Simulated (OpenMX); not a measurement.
**ZrSe in OpenMX: the effect of dispersion**

The system is ZrSe.

```
CELL_PARAMETERS angstrom
3.35830 0.00000 0.00000
0.00000 3.35830 0.00000
0.00000 0.00000 3.35830
ATOMIC_POSITIONS crystal
Zr 0.00000 0.00000 0.00000
Se 0.50000 0.50000 0.50000
```

The cell was built by a generator and needn't be a form met in nature.

Alike in all runs:

* Program: OpenMX 3.8.5
* Task: single point
* Functional: PBE
* Potentials or basis: OpenMX 2013 PBE set, Zr7.0-s3p2d2, Se7.0-s3p2d2, grid cutoff 400 Ry
* k mesh: 7 × 7 × 7
* Occupations: fermi-dirac, width 0.05 eV
* Spin: no spin polarisation

| dispersion | pressure (GPa) |
| --- | --- |
| none | ? |
| D3 | -1.7 |
| D3(BJ) | -2.8 |
| D4 | -1.0 |

Q: What does the run with dispersion none give?

A: Pressure 2.0 GPa.

Caveats: the basis of atomic orbitals isn't converged, which shifts pressures, moduli and gaps; pairwise dispersion overbinds metals, which lowers pressure and volume (some runs).

Wall times with 2 atoms in the input: PBE+D4 single point, 97 s; PBE+D3 single point, 98 s; PBE+D3(BJ) single point, 98 s; PBE single point, 1.7 min. They ran on one thread of AMD EPYC 7R43 (Zen 3). Each time covers all that its run computed. The hosts were shared, so the times are rough.
